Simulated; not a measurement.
# InH3NF4 (InH3NF4 with H2O): the cost of one run

Program: an electronic-structure code. Level of theory: DFT PBE+D3(BJ), scalar-relativistic, plane waves, PAW. These are calculated values, not measurements.

4 further runs of the same task are left out: 1 that didn't finish, 3 set aside as unsound or not needed.

### 1 The structure to begin with

The structure is triclinic, space group P-1 (No. 2). The conventional cell has a = 5.829 Å, b = 6.239 Å, c = 6.841 Å, α = 69.66°, β = 88.62°, γ = 80.33°. Around In (site symmetry 1) lie 6 F at 2.10 to 2.24 Å and 1 O at 2.16 Å. H (site symmetry 1) is surrounded by 1 O at 1.00 Å. H (site symmetry 1) is surrounded by 1 N at 1.04 Å. H (site symmetry 1) is surrounded by 1 O at 1.01 Å. H (site symmetry 1) is surrounded by 1 N at 1.06 Å. Around H (site symmetry 1) lie 1 N at 1.07 Å. N (site symmetry 1) has 3 H at 1.04 to 1.07 Å as nearest neighbours. O (site symmetry 1) has 2 H at 1.00 to 1.01 Å as nearest neighbours. Only part of the 12 independent sites is listed.

Structure file:

```xyz
24
Lattice="5.8293 -0.0055 0.0114 1.0536 6.1489 0.0284 0.1541 2.3568 6.4199" Properties=species:S:1:pos:R:3 pbc="T T T"
In    3.7471    3.1859    1.8018
In    3.2899    5.3143    4.6578
H     1.0298    3.0489    1.8741
H     6.0072    5.4514    4.5855
H     4.8421    2.5958    5.5820
H     2.1949    5.9045    0.8776
H     1.5554    1.8761    2.8829
H     5.4816    6.6242    3.5767
H     6.0144    4.9953    0.1821
H     1.0226    3.5050    6.2775
H     1.3912    7.7007    5.2347
H     5.6458    0.7996    1.2249
N     6.6152    8.1122    6.0212
N     0.4218    0.3880    0.4385
O     1.7562    2.3781    2.0283
O     5.2808    6.1221    4.4313
F     5.6532    3.9917    1.4191
F     1.3838    4.5086    5.0405
F     4.7140    1.3368    2.3381
F     2.3230    7.1635    4.1215
F     2.9490    4.2189    0.0761
F     4.0880    4.2813    6.3835
F     3.9980    3.3379    3.9702
F     3.0390    5.1623    2.4895
```

It is the result of an earlier relaxation at this level (volume 9.57 Å³/atom; gap on the mesh: 4.84 eV).

Its energy, with the smearing taken to zero, is -19733.5394 eV for the 24-atom cell on a 4×4×4 mesh; differences below count from it.

### 2 Case: all H2O taken out

What is left holds 2 In, 6 H, 2 N, 8 F; the cell stays neutral.

The cell holds 2 In, 6 H, 2 N, 8 F: a = 5.829 Å, b = 6.239 Å, c = 6.841 Å, α = 69.66°, β = 88.62°, γ = 80.33°.

### 3 Nothing relaxed

Input file input.yaml:

```yaml
crystal:
  lattice:
    - [5.8292506541, -0.0054847337, 0.0113879335]
    - [1.0536371848, 6.1489436477, 0.0283712223]
    - [0.1541091306, 2.3567979896, 6.4198697047]
  atoms:
    - { symbol: In, position: [0.5609726817, 0.4121302619, 0.2778455116] }
    - { symbol: In, position: [0.4390273183, 0.5878697381, 0.7221544884] }
    - { symbol: H, position: [0.791403267, 0.0902807501, 0.8676883476] }
    - { symbol: H, position: [0.208596733, 0.9097192499, 0.1323116524] }
    - { symbol: H, position: [0.8857755576, 0.8042677981, 0.0232369587] }
    - { symbol: H, position: [0.1142244424, 0.1957322019, 0.9767630413] }
    - { symbol: H, position: [0.0470425781, 0.9415016227, 0.8111464212] }
    - { symbol: H, position: [0.9529574219, 0.0584983773, 0.1888535788] }
    - { symbol: "N", position: [0.9361453754, 0.9629102861, 0.9319770497] }
    - { symbol: "N", position: [0.0638546246, 0.0370897139, 0.0680229503] }
    - { symbol: F, position: [0.8616143656, 0.5667522692, 0.2170203334] }
    - { symbol: F, position: [0.1383856344, 0.4332477308, 0.7829796666] }
    - { symbol: F, position: [0.7847865355, 0.0791740611, 0.3624526859] }
    - { symbol: F, position: [0.2152134645, 0.9208259389, 0.6375473141] }
    - { symbol: F, position: [0.3821666469, 0.6833403126, 0.0081542712] }
    - { symbol: F, position: [0.6178333531, 0.3166596874, 0.9918457288] }
    - { symbol: F, position: [0.6140273931, 0.3073027135, 0.6159722537] }
    - { symbol: F, position: [0.3859726069, 0.6926972865, 0.3840277463] }
basis:
  ecutwfc: 420
kpoints:
  mp_grid: { grid: [4, 4, 4] }
hamiltonian:
  xc: pbe
  dispersion: d3bj
scf:
  occupations: { method: gaussian, width: 0.02 }
output:
  forces: true
  stress: true
  eigenvalues: true
```

Started as:

```
$ dft run input.yaml --threads 4 --pin off --max-ram 9216MiB --backend cpu --events-out ev --progress --plain --runs-dir out
```

**Question.** How long does this run take on 4 threads of Intel Xeon, shared host, and how much memory does it need?

About 9.6 s, with a peak of 0.92 GiB.
